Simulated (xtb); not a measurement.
# BH2SOF (SMILES OB(F)S): GFN0-xTB

What is the vertical singlet–triplet gap of BH2SOF at GFN0-xTB? 

The results are computed with xtb 6.7.1.

16 further runs of the same task are left out: 16 set aside as unsound or not needed.

## (1) The structure to begin with

BH2SOF has 6 atoms, charge 0, and is taken as a singlet. As SMILES, `OB(F)S`. Geometry: relaxed at GFN2-xTB. This is one conformer, not always the lowest.

Bond lengths: O1–B2 1.328 Å, B2–F3 1.342 Å, B2–S4 1.799 Å, O1–H5 0.958 Å, S4–H6 1.328 Å. Angles: O1–B2–F3 120.2°, O1–B2–S4 120.8°, F3–B2–S4 119.1°, B2–O1–H5 117.8°, B2–S4–H6 95.8°.

## (2) Energy and forces at GFN0-xTB

Input file start.xyz:

```xyz
6

O      1.262180     0.661290    -0.154460
B      0.132710    -0.021480    -0.005410
F      0.165960    -1.353650     0.149750
S     -1.457890     0.819010    -0.008680
H      2.085120     0.170590    -0.147620
H     -2.188080    -0.275760     0.166420
```

Run with:

```
$ xtb --grad --gfn 0 --json --parallel 1 -- start.xyz | tee xtb.out
```

Output:

```text
* xtb version 6.7.1
[...]
          :  # basis functions                  26          :
[...]
          :  # electrons                        24          :
[...]
 Zeroth order Hamiltonian       ...        0 min,  0.000 sec ( 12.661%)
[...]
         ::                     SUMMARY                     ::
         :::::::::::::::::::::::::::::::::::::::::::::::::::::
         :: total energy             -12.907921593159 Eh    ::
         :: gradient norm              0.034584718299 Eh/a0 ::
         :: HOMO-LUMO gap              5.833437507073 eV    ::
         ::.................................................::
         :: H0 energy                -12.929357237657 Eh    ::
         :: repulsion energy           0.085052092486 Eh    ::
         :: electrostat energy        -0.044627699465 Eh    ::
         :: -> Gsolv                   0.000000000000 Eh    ::
         ::    -> Gsasa                0.000000000000 Eh    ::
         ::    -> Gshift               0.000000000000 Eh    ::
         :: dispersion energy         -0.001102847879 Eh    ::
         :: short-range corr.         -0.017885900644 Eh    ::
         :: add. restraining           0.000000000000 Eh    ::
         :: total charge               0.000000000000 e     ::
         :::::::::::::::::::::::::::::::::::::::::::::::::::::
[...]
        12        2.0000           -0.4125093             -11.2249 (HOMO)
        13                         -0.1981344              -5.3915 (LUMO)
[...]
     #   Z          covCN         q      C6AA      α(0)
     1   8 O        1.598    -0.451    21.734     6.304
     2   5 B        2.409     0.187    35.893    10.473
     3   9 F        0.728    -0.206    11.349     3.881
     4  16 S        1.833     0.034   137.147    19.745
     5   1 H        0.806     0.329     0.639     1.256
     6   1 H        0.923     0.106     1.731     2.057
[...]
     #   Z sym  total        # sym  WBO       # sym  WBO       # sym  WBO
 ---------------------------------------------------------------------------
     1   8 O    2.218 --     2 B    1.175     5 H    0.973
     2   5 B    3.029 --     1 O    1.175     4 S    0.968     3 F    0.875
     3   9 F    0.947 --     2 B    0.875
     4  16 S    1.995 --     2 B    0.968     6 H    0.963
     5   1 H    0.990 --     1 O    0.973
     6   1 H    0.979 --     4 S    0.963
 ---------------------------------------------------------------------------
[...]
          | TOTAL ENERGY              -12.907921593159 Eh   |
          | GRADIENT NORM               0.034584718299 Eh/α |
          | HOMO-LUMO GAP               5.833437507073 eV   |
           -------------------------------------------------
[...]
```

Standard error:

```text
normal termination of xtb
```

Run time: 0.034 s. Hardware: 1 thread of Intel Xeon Platinum 8259CL at 2.50GHz (Skylake/Cascade Lake), shared host.

## (3) The triplet, same level

Input file detailed.inp:

```
$chrg 0
$spin 2
$end
```

Input file coord:

```
$coord angs
     1.2621800     0.6612900    -0.1544600  O
     0.1327100    -0.0214800    -0.0054100  B
     0.1659600    -1.3536500     0.1497500  F
    -1.4578900     0.8190100    -0.0086800  S
     2.0851200     0.1705900    -0.1476200  H
    -2.1880800    -0.2757600     0.1664200  H
$end
```

Run with:

```
$ xtb --input detailed.inp --gfn0 --grad -P 1 -- coord > coord.out
```

Output:

```text
* xtb version 6.7.1
[...]
[WARNING] Please study the warnings concerning your input carefully
-1- prog_main_parseArguments: The use of '--gfn0' is discouraged, please use '--gfn 0' next time
########################################################################
[...]
          :  # basis functions                  26          :
[...]
          :  # electrons                        24          :
[...]
 Zeroth order Hamiltonian       ...        0 min,  0.000 sec ( 14.906%)
[...]
         ::                     SUMMARY                     ::
         :::::::::::::::::::::::::::::::::::::::::::::::::::::
         :: total energy             -12.693724056037 Eh    ::
         :: gradient norm              0.101064245813 Eh/a0 ::
         :: HOMO-LUMO gap              0.120203816461 eV    ::
         ::.................................................::
         :: H0 energy                -12.715159700535 Eh    ::
         :: repulsion energy           0.085052092486 Eh    ::
         :: electrostat energy        -0.044627699465 Eh    ::
         :: -> Gsolv                   0.000000000000 Eh    ::
         ::    -> Gsasa                0.000000000000 Eh    ::
         ::    -> Gshift               0.000000000000 Eh    ::
         :: dispersion energy         -0.001102847879 Eh    ::
         :: short-range corr.         -0.017885900644 Eh    ::
         :: add. restraining           0.000000000000 Eh    ::
         :: total charge               0.000000000000 e     ::
         :::::::::::::::::::::::::::::::::::::::::::::::::::::
[...]
        13        0.9109           -0.1981344              -5.3915 (HOMO)
        14        0.0891           -0.1937170              -5.2713 (LUMO)
[...]
     #   Z          covCN         q      C6AA      α(0)
     1   8 O        1.598    -0.451    21.734     6.304
     2   5 B        2.409     0.187    35.893    10.473
     3   9 F        0.728    -0.206    11.349     3.881
     4  16 S        1.833     0.034   137.147    19.745
     5   1 H        0.806     0.329     0.639     1.256
     6   1 H        0.923     0.106     1.731     2.057
[...]
     #   Z sym  total        # sym  WBO       # sym  WBO       # sym  WBO
 ---------------------------------------------------------------------------
     1   8 O    2.227 --     2 B    1.061     5 H    0.973     4 S    0.145
     2   5 B    2.884 --     1 O    1.061     4 S    0.992     3 F    0.820
     3   9 F    0.903 --     2 B    0.820
     4  16 S    2.115 --     2 B    0.992     6 H    0.940     1 O    0.145
     5   1 H    0.990 --     1 O    0.973
     6   1 H    0.958 --     4 S    0.940
 ---------------------------------------------------------------------------
[...]
          | TOTAL ENERGY              -12.693724056037 Eh   |
          | GRADIENT NORM               0.101064245813 Eh/α |
          | HOMO-LUMO GAP               0.120203816461 eV   |
           -------------------------------------------------
[...]
```

Standard error:

```text
normal termination of xtb
```

Wall time 0.034 s (1 thread of Intel Xeon Platinum 8259CL at 2.50GHz (Skylake/Cascade Lake), shared host).

## (4) Results

At GFN0-xTB:

```
                                        quantity         value
                           singlet: total energy  -12.90792 Eh
                          singlet: dipole moment        2.24 D
                            singlet: HOMO energy     -11.22 eV
                            singlet: LUMO energy      -5.39 eV
                          singlet: HOMO–LUMO gap       5.83 eV
                      singlet: dispersion energy  -2.90 kJ/mol
               singlet: largest force on an atom    1.332 eV/Å
         singlet: mean polarisability (D4 model)    43.7 bohr³
                           triplet: total energy  -12.69372 Eh
                          triplet: dipole moment        2.72 D
            triplet: HOMO energy (partly filled)      -5.39 eV
                            triplet: LUMO energy      -5.27 eV
                      triplet: dispersion energy  -2.90 kJ/mol
               triplet: largest force on an atom    3.366 eV/Å
         triplet: mean polarisability (D4 model)    43.7 bohr³
vertical energy of the triplet above the singlet      5.829 eV
```

What this shows: The method runs without spin polarisation, so open shells lack the exchange term that lowers high spin: such gaps come out too high and can have the wrong sign. The largest force (singlet) is 1.33 eV/Å: the shape isn't a stationary point for this species at this level. At this shape the triplet lies 5.83 eV (134 kcal/mol) above the singlet.
